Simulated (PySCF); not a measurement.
# U⁷⁰⁺, U⁷¹⁺: ionisation energy in even-tempered 17s13p7d4f3g

Wanted: the ionisation energy of uranium, up a ladder of methods.

Method: unrestricted determinants in a Gaussian basis, no spin-orbit coupling in the energies. Code: PySCF 2.14.0.

## (1) What is computed

* Element: uranium (Z = 92)
* Basis: an uncontracted even-tempered set (17 s from 23 bohr⁻², ratio 2.5; 13 p from 30 bohr⁻², ratio 2.5; 7 d from 30 bohr⁻², ratio 2.5; 4 f from 110 bohr⁻², ratio 2.7; 3 g from 160 bohr⁻², ratio 2.7)
* Hamiltonian: the spin-free X2C one-electron Hamiltonian (Gaussian nucleus)
* State 1: U⁷⁰⁺: [Ar] 3d4, high-spin 5D determinant
* State 2: U⁷¹⁺: [Ar] 3d3, high-spin 4F determinant
* Methods: UHF, LDA, PBE, PBE0, r2SCAN, M06-L, TPSSh, MP2
* Core shells frozen in the correlated runs: outer shells: [Ne] (for U⁷⁰⁺)

The outer shells:

U70+ [Ar] 3d4
```
[Ar] core
3d [↑ ][↑ ][↑ ][↑ ][  ]
```

U71+ [Ar] 3d3
```
[Ar] core
3d [↑ ][↑ ][↑ ][  ][  ]
```

The runs were made by one driver on top of PySCF. The scripts below sum up each run's settings (the driver also hands on starting orbitals that pick excited configurations, and frozen orbitals as a list rather than a count), and the logs come from the driver's own runs. The driver starts from symmetry-adapted Hartree-Fock orbitals, holds the occupation by maximum overlap and uses a logarithmic radial grid for functionals, so a plain start would take other cycles.

The integrals over 146 functions and the set-up took 1.8 s of CPU time.

## (2) U⁷⁰⁺

**UHF**

File input.py:

```python
from pyscf import gto, scf, dft, mp, cc
mol = gto.M(atom="U 0 0 0", charge=70, spin=4, symmetry="D2h",
            basis=gto.etbs([(0, 17, 23, 2.5), (1, 13, 30, 2.5), (2, 7, 30, 2.5), (3, 4, 110, 2.7), (4, 3, 160, 2.7)]),
            nucmod="G")
mf = scf.UHF(mol).sfx2c1e()
mf.irrep_nelec = {'Ag': (4, 3), 'B1g': (1, 0), 'B2g': (1, 0), 'B3g': (1, 0), 'B1u': (2, 2), 'B2u': (2, 2), 'B3u': (2, 2)}
mf.kernel()
```

What it wrote:

```text
damping factor = 0
level_shift factor = 0
DIIS = <class 'pyscf.scf.diis.CDIIS'>
diis_start_cycle = 1
diis_space = 10
diis_damp = 0
SCF conv_tol = 1e-09
SCF conv_tol_grad = None
number electrons alpha = 13  beta = 9
cycle= 1 E= -22598.2512295631  delta_E= -0.0085  |g|= 0.0501  |ddm|= 0.00917
cycle= 2 E= -22598.2512459862  delta_E= -1.64e-05  |g|= 0.00317  |ddm|= 0.000585
cycle= 3 E= -22598.2512460881  delta_E= -1.02e-07  |g|= 0.000106  |ddm|= 5.31e-05
cycle= 4 E= -22598.2512460882  delta_E= -1.02e-10  |g|= 4.99e-07  |ddm|= 1.85e-06
converged SCF energy = -22598.2512460882  <S^2> = 6.0000773  2S+1 = 5.0000309
```

CPU time 21 s on a shared host, the integrals not counted.

The occupied shells:

```tsv
shell	electrons	mean orbital energy (eV)	spread (eV)	rms radius (bohr)
1s α	1	-121787.3	0	0.0153
1s β	1	-121786.3	0	0.0153
2s α	1	-27264.3	0	0.0615
2s β	1	-27218.7	0	0.0615
2p α	3	-23722.6	2.863	0.0578
2p β	3	-23673.0	12.179	0.0578
3s α	1	-10412.1	0	0.151
3s β	1	-10353.5	0	0.151
3p α	3	-9385.9	6.105	0.154
3p β	3	-9316.5	14.774	0.154
3d α	4	-8554.9	15.391	0.138
```

⟨S²⟩ = 6.000, ⟨L²⟩ = 6.00.

Spin-orbit constants on these orbitals (cm⁻¹; bare nucleus, screened nucleus, mean field): 3d 738200, 658000, 652400. To first order in LS coupling the lowest level has J = 0 and lies 121 eV below the centre of the term.

Spin-orbit coupling is strong in this species (close to jj coupling), so the high-spin LS determinant is a model state, not a physical level.

**LDA**

Changes to input.py:

```diff
@@ -4,3 +4,3 @@
             nucmod="G")
-mf = scf.UHF(mol).sfx2c1e()
+mf = dft.UKS(mol, xc="LDA,VWN").sfx2c1e()
 mf.irrep_nelec = {'Ag': (4, 3), 'B1g': (1, 0), 'B2g': (1, 0), 'B3g': (1, 0), 'B1u': (2, 2), 'B2u': (2, 2), 'B3u': (2, 2)}
```

What it wrote:

```text
damping factor = 0
level_shift factor = 0
DIIS = <class 'pyscf.scf.diis.CDIIS'>
diis_start_cycle = 1
diis_space = 10
diis_damp = 0
SCF conv_tol = 1e-09
SCF conv_tol_grad = None
number electrons alpha = 13  beta = 9
XC functionals = LDA,VWN
    P. A. M. Dirac.,  Math. Proc. Cambridge Philos. Soc. 26, 376 (1930)
    F. Bloch.,  Z. Phys. 57, 545 (1929)
    S. H. Vosko, L. Wilk, and M. Nusair.,  Can. J. Phys. 58, 1200 (1980)
cycle= 1 E= -22585.3910246041  delta_E= -0.0343  |g|= 0.107  |ddm|= 0.0298
cycle= 2 E= -22585.3910352264  delta_E= -1.06e-05  |g|= 0.0057  |ddm|= 0.000486
cycle= 3 E= -22585.3910352816  delta_E= -5.52e-08  |g|= 0.00021  |ddm|= 4.01e-05
cycle= 4 E= -22585.3910352817  delta_E= -1.27e-10  |g|= 1.92e-06  |ddm|= 1.99e-06
converged SCF energy = -22585.3910352817  <S^2> = 6.000018  2S+1 = 5.0000072
```

CPU time 2.8 s on a shared host, the integrals not counted.

**PBE**

Changes to input.py:

```diff
@@ -4,3 +4,3 @@
             nucmod="G")
-mf = dft.UKS(mol, xc="LDA,VWN").sfx2c1e()
+mf = dft.UKS(mol, xc="PBE").sfx2c1e()
 mf.irrep_nelec = {'Ag': (4, 3), 'B1g': (1, 0), 'B2g': (1, 0), 'B3g': (1, 0), 'B1u': (2, 2), 'B2u': (2, 2), 'B3u': (2, 2)}
```

What it wrote:

```text
damping factor = 0
level_shift factor = 0
DIIS = <class 'pyscf.scf.diis.CDIIS'>
diis_start_cycle = 1
diis_space = 10
diis_damp = 0
SCF conv_tol = 1e-09
SCF conv_tol_grad = None
number electrons alpha = 13  beta = 9
XC functionals = PBE
    J. P. Perdew, K. Burke, and M. Ernzerhof.,  Phys. Rev. Lett. 77, 3865 (1996)
    J. P. Perdew, K. Burke, and M. Ernzerhof.,  Phys. Rev. Lett. 78, 1396 (1997)
    J. P. Perdew, K. Burke, and M. Ernzerhof.,  Phys. Rev. Lett. 77, 3865 (1996)
    J. P. Perdew, K. Burke, and M. Ernzerhof.,  Phys. Rev. Lett. 78, 1396 (1997)
cycle= 1 E= -22602.1512089741  delta_E= -0.0309  |g|= 0.0506  |ddm|= 0.0216
cycle= 2 E= -22602.1512123609  delta_E= -3.39e-06  |g|= 0.00111  |ddm|= 0.000226
cycle= 3 E= -22602.1512123638  delta_E= -2.9e-09  |g|= 3.17e-05  |ddm|= 7.51e-06
cycle= 4 E= -22602.1512123638  delta_E= -2.18e-11  |g|= 1.75e-06  |ddm|= 2.63e-07
converged SCF energy = -22602.1512123638  <S^2> = 6.0000224  2S+1 = 5.000009
```

CPU time 3.7 s on a shared host, the integrals not counted.

**PBE0**

Changes to input.py:

```diff
@@ -4,3 +4,3 @@
             nucmod="G")
-mf = dft.UKS(mol, xc="PBE").sfx2c1e()
+mf = dft.UKS(mol, xc="PBE0").sfx2c1e()
 mf.irrep_nelec = {'Ag': (4, 3), 'B1g': (1, 0), 'B2g': (1, 0), 'B3g': (1, 0), 'B1u': (2, 2), 'B2u': (2, 2), 'B3u': (2, 2)}
```

What it wrote:

```text
damping factor = 0
level_shift factor = 0
DIIS = <class 'pyscf.scf.diis.CDIIS'>
diis_start_cycle = 1
diis_space = 10
diis_damp = 0
SCF conv_tol = 1e-09
SCF conv_tol_grad = None
number electrons alpha = 13  beta = 9
XC functionals = PBE0
    C. Adamo and V. Barone.,  J. Chem. Phys. 110, 6158 (1999)
    M. Ernzerhof and G. E. Scuseria.,  J. Chem. Phys. 110, 5029 (1999)
cycle= 1 E= -22601.4558007084  delta_E= -0.0197  |g|= 0.0418  |ddm|= 0.0169
cycle= 2 E= -22601.4558033603  delta_E= -2.65e-06  |g|= 0.000664  |ddm|= 0.000222
cycle= 3 E= -22601.455803362  delta_E= -1.68e-09  |g|= 3.01e-05  |ddm|= 6.78e-06
cycle= 4 E= -22601.455803362  delta_E=    0  |g|= 1.62e-06  |ddm|= 2.59e-07
converged SCF energy = -22601.455803362  <S^2> = 6.0000324  2S+1 = 5.0000129
```

It used 6.3 s of CPU time after the integrals (shared host).

**r2SCAN**

Changes to input.py:

```diff
@@ -4,3 +4,3 @@
             nucmod="G")
-mf = dft.UKS(mol, xc="PBE0").sfx2c1e()
+mf = dft.UKS(mol, xc="R2SCAN").sfx2c1e()
 mf.irrep_nelec = {'Ag': (4, 3), 'B1g': (1, 0), 'B2g': (1, 0), 'B3g': (1, 0), 'B1u': (2, 2), 'B2u': (2, 2), 'B3u': (2, 2)}
```

What it wrote:

```text
damping factor = 0
level_shift factor = 0
DIIS = <class 'pyscf.scf.diis.CDIIS'>
diis_start_cycle = 1
diis_space = 10
diis_damp = 0
SCF conv_tol = 1e-09
SCF conv_tol_grad = None
number electrons alpha = 13  beta = 9
XC functionals = R2SCAN
    J. W. Furness, A. D. Kaplan, J. Ning, J. P. Perdew, and J. Sun.,  J. Phys. Chem. Lett. 11, 8208-8215 (2020)
    J. W. Furness, A. D. Kaplan, J. Ning, J. P. Perdew, and J. Sun.,  J. Phys. Chem. Lett. 11, 9248-9248 (2020)
    J. W. Furness, A. D. Kaplan, J. Ning, J. P. Perdew, and J. Sun.,  J. Phys. Chem. Lett. 11, 8208-8215 (2020)
    J. W. Furness, A. D. Kaplan, J. Ning, J. P. Perdew, and J. Sun.,  J. Phys. Chem. Lett. 11, 9248-9248 (2020)
cycle= 1 E= -22601.7567833005  delta_E= -0.0183  |g|= 0.0488  |ddm|= 0.0158
cycle= 2 E= -22601.7567860372  delta_E= -2.74e-06  |g|= 0.001  |ddm|= 0.000212
cycle= 3 E= -22601.756786039  delta_E= -1.75e-09  |g|= 3.97e-05  |ddm|= 6.18e-06
cycle= 4 E= -22601.756786039  delta_E= -7.28e-12  |g|= 1.88e-06  |ddm|= 2.98e-07
converged SCF energy = -22601.756786039  <S^2> = 6.0000439  2S+1 = 5.0000176
```

CPU time 9.7 s on a shared host, the integrals not counted.

**M06-L**

Changes to input.py:

```diff
@@ -4,3 +4,3 @@
             nucmod="G")
-mf = dft.UKS(mol, xc="R2SCAN").sfx2c1e()
+mf = dft.UKS(mol, xc="M06L").sfx2c1e()
 mf.irrep_nelec = {'Ag': (4, 3), 'B1g': (1, 0), 'B2g': (1, 0), 'B3g': (1, 0), 'B1u': (2, 2), 'B2u': (2, 2), 'B3u': (2, 2)}
```

What it wrote:

```text
damping factor = 0
level_shift factor = 0
DIIS = <class 'pyscf.scf.diis.CDIIS'>
diis_start_cycle = 1
diis_space = 10
diis_damp = 0
SCF conv_tol = 1e-09
SCF conv_tol_grad = None
number electrons alpha = 13  beta = 9
XC functionals = M06L
    Y. Zhao and D. G. Truhlar.,  J. Chem. Phys. 125, 194101 (2006)
    Y. Zhao and D. G. Truhlar.,  J. Chem. Phys. 125, 194101 (2006)
    Y. Zhao and D. G. Truhlar.,  Theor. Chem. Acc. 120, 215 (2008)
cycle= 1 E= -22600.5555897019  delta_E= -0.0154  |g|= 0.428  |ddm|= 0.0234
cycle= 2 E= -22600.5555921339  delta_E= -2.43e-06  |g|= 0.00767  |ddm|= 0.0002
cycle= 3 E= -22600.5555921352  delta_E= -1.34e-09  |g|= 3.1e-05  |ddm|= 5.5e-06
cycle= 4 E= -22600.5555921352  delta_E= -1.46e-11  |g|= 4.23e-07  |ddm|= 1.75e-07
converged SCF energy = -22600.5555921352  <S^2> = 6.0000573  2S+1 = 5.0000229
```

It used 9.6 s of CPU time after the integrals (shared host).

**TPSSh**

Changes to input.py:

```diff
@@ -4,3 +4,3 @@
             nucmod="G")
-mf = dft.UKS(mol, xc="M06L").sfx2c1e()
+mf = dft.UKS(mol, xc="TPSSH").sfx2c1e()
 mf.irrep_nelec = {'Ag': (4, 3), 'B1g': (1, 0), 'B2g': (1, 0), 'B3g': (1, 0), 'B1u': (2, 2), 'B2u': (2, 2), 'B3u': (2, 2)}
```

What it wrote:

```text
damping factor = 0
level_shift factor = 0
DIIS = <class 'pyscf.scf.diis.CDIIS'>
diis_start_cycle = 1
diis_space = 10
diis_damp = 0
SCF conv_tol = 1e-09
SCF conv_tol_grad = None
number electrons alpha = 13  beta = 9
XC functionals = TPSSH
    V. N. Staroverov, G. E. Scuseria, J. Tao, and J. P. Perdew.,  J. Chem. Phys. 119, 12129 (2003)
cycle= 1 E= -22601.7681050971  delta_E= -0.0176  |g|= 0.0465  |ddm|= 0.0174
cycle= 2 E= -22601.7681077944  delta_E= -2.7e-06  |g|= 0.000782  |ddm|= 0.000188
cycle= 3 E= -22601.7681077959  delta_E= -1.49e-09  |g|= 1.54e-05  |ddm|= 5.45e-06
cycle= 4 E= -22601.7681077959  delta_E= 1.09e-11  |g|= 6.98e-07  |ddm|= 1.28e-07
converged SCF energy = -22601.7681077959  <S^2> = 6.0000305  2S+1 = 5.0000122
```

CPU time 12 s on a shared host, the integrals not counted.

**MP2 (outer shells)**

Changes to input.py:

```diff
@@ -4,4 +4,5 @@
             nucmod="G")
-mf = dft.UKS(mol, xc="TPSSH").sfx2c1e()
+mf = scf.UHF(mol).sfx2c1e()
 mf.irrep_nelec = {'Ag': (4, 3), 'B1g': (1, 0), 'B2g': (1, 0), 'B3g': (1, 0), 'B1u': (2, 2), 'B2u': (2, 2), 'B3u': (2, 2)}
 mf.kernel()
+mp.UMP2(mf, frozen=5).kernel()
```

This step left no log, only its results.

It used 6.1 s of CPU time after the integrals (shared host).

With 12 electrons correlated, the MP2 correlation energy is -0.50611 hartree (-0.17168 same spin, -0.33444 opposite spin); the SCS form gives -0.45855. Largest pairs of shells: 3p-3d -0.1931, 3p-3p -0.1744, 3s-3p -0.0519, 3d-3d -0.0445, 3s-3d -0.0340.

Radial density 4πr²ρ of U⁷⁰⁺ at UHF, without picture-change correction:

```tsv
r (bohr)	density	spin density
0.000295	9.15	0.000
0.000495	17.0	-0.001
0.000833	30.5	-0.001
0.00140	52.4	-0.002
0.00236	83.9	-0.003
0.00397	119	-0.003
0.00667	141	-0.003
0.0112	129	0.013
0.0189	115	0.205
0.0317	157	1.931
0.0534	146	11.296
0.0898	91.8	30.959
0.151	89.8	24.098
0.254	9.32	2.228
0.427	0.0378	0.011
```

(Continued in part 2 of 2.)
